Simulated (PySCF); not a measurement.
**singlet [SiF3]−: levels of theory compared**

Wanted: a comparison of 3 runs (PBE0/aug-cc-pVDZ, TPSS/aug-cc-pVDZ, r2SCAN/aug-cc-pVDZ) of singlet [SiF3]−. The job is set up through a Python script.

Program for the calculation: PySCF 2.14.0.

1 further run of the same task is left out (set aside as unsound or not needed). Runs told in other sessions of the task aren't counted.

## (1) The system as given

[SiF3]−: 4 atoms, total charge -1, spin state singlet. As SMILES of the parent species, `F[Si](F)F`. The shape is that of a GFN2-xTB optimisation. That shape belongs to the parent species and isn't relaxed for this state.

Bond lengths: F1–Si2 1.590 Å, Si2–F3 1.590 Å, Si2–F4 1.590 Å. Angles: F1–Si2–F3 104.5°, F1–Si2–F4 104.3°, F3–Si2–F4 104.5°.

## (2) A single-point energy at PBE0/aug-cc-pVDZ (run 1)

File calc.py:

```python
from pyscf import gto, dft

mol = gto.M(
    atom='''
F      1.488896    -0.961833     2.114660
Si    -0.614615     0.461188     0.508072
F     -1.819334    -1.680155    -1.222369
F      0.945052     2.180801    -1.400363
''',
    charge=-1,
    verbose=3,
    max_memory=1860,
    unit='bohr',
    basis='aug-cc-pvdz',
)

calc0 = dft.RKS(mol, xc='pbe0')
calc0.conv_tol = 1e-10
calc0.grids.level = 5
calc0.kernel()
if not calc0.converged:
    calc0 = calc0.newton().run(calc0.mo_coeff, calc0.mo_occ)

e_tot = calc0.e_tot
print('E = %.10f Eh' % e_tot)
```

Launch:

```console
$ OMP_NUM_THREADS=1 python calc.py
```

Output:

```text
converged SCF energy = -588.843852172139
E = -588.8438521721 Eh
```

Wall time 14 s (1 thread of Arm Neoverse V1, shared host); peak memory 0.48 GiB.

## (3) The energy at TPSS/aug-cc-pVDZ (run 2)

File calc.py:

```python
from pyscf import gto, dft

mol = gto.M(
    atom=[
    ('F', (0.787890, -0.508980, 1.119030)),
    ('Si', (-0.325240, 0.244050, 0.268860)),
    ('F', (-0.962750, -0.889100, -0.646850)),
    ('F', (0.500100, 1.154030, -0.741040)),
],
    basis='aug-cc-pvdz',
    spin=0,
    max_memory=1860,
    verbose=3,
    charge=-1,
)

mf = dft.RKS(mol)
mf.xc = 'tpss'
mf.grids.level = 5
mf.conv_tol = 1e-10
mf.kernel()
if not mf.converged:
    mf = mf.newton().run(mf.mo_coeff, mf.mo_occ)

energy = mf.e_tot
print('E(%s) = %.9f' % ('TPSS', energy))
```

Launch:

```console
$ OMP_NUM_THREADS=1 python calc.py
```

Output:

```text
converged SCF energy = -589.283613450065
E(TPSS) = -589.283613450
```

Wall time 28 s (1 thread of Arm Neoverse V1, shared host); peak memory 0.53 GiB.

## (4) A single-point energy at r2SCAN/aug-cc-pVDZ (run 3)

File input.py:

```python
from pyscf import gto, dft

mol = gto.M(
    atom=[
    ('F', (0.787890, -0.508980, 1.119030)),
    ('Si', (-0.325240, 0.244050, 0.268860)),
    ('F', (-0.962750, -0.889100, -0.646850)),
    ('F', (0.500100, 1.154030, -0.741040)),
],
    charge=-1,
    spin=0,
    max_memory=1860,
    verbose=3,
    basis='aug-cc-pvdz',
)

mf = dft.RKS(mol)
mf.xc = 'r2scan'
mf.grids.level = 5
mf.conv_tol = 1e-10
mf.kernel()
if not mf.converged:
    mf = mf.newton().run(mf.mo_coeff, mf.mo_occ)

etot = mf.e_tot
print(f'total energy: {etot:.8f} hartree')
```

Launch:

```console
$ OMP_NUM_THREADS=1 python input.py
```

Output:

```text
converged SCF energy = -589.099117725277
total energy: -589.09911773 hartree
```

It took 30 s on 1 thread of Arm Neoverse V1, shared host; peak memory 0.53 GiB.

## (5) Overview of the runs

```tsv
run	level	energy (Eh)	HOMO energy (eV)	LUMO energy (eV)	HOMO–LUMO gap (eV)	wall time
1	PBE0/aug-cc-pVDZ	-588.843852	0.10	4.07	3.97	14 s
2	TPSS/aug-cc-pVDZ	-589.283613	0.99	3.79	2.79	28 s
3	r2SCAN/aug-cc-pVDZ	-589.099118	0.96	4.16	3.20	30 s
```

## (6) Results

| quantity | value |
| --- | --- |
| run 3: total energy | -589.09912 Eh |
| run 3: HOMO energy | 0.96 eV |
| run 3: LUMO energy | 4.16 eV |
| run 3: HOMO–LUMO gap (to an unbound level, set by the basis) | 3.20 eV |

What this shows: The HOMO–LUMO gap runs from 2.79 eV (TPSS/aug-cc-pVDZ) to 3.97 eV (PBE0/aug-cc-pVDZ). The empty levels of an anion lie above zero and hang on the basis. Totals of different functionals can't be ranked against each other. In all runs the HOMO lies above zero, from self-interaction, a short basis or an electron that isn't bound. All runs together took 73 s, the longest 30 s.
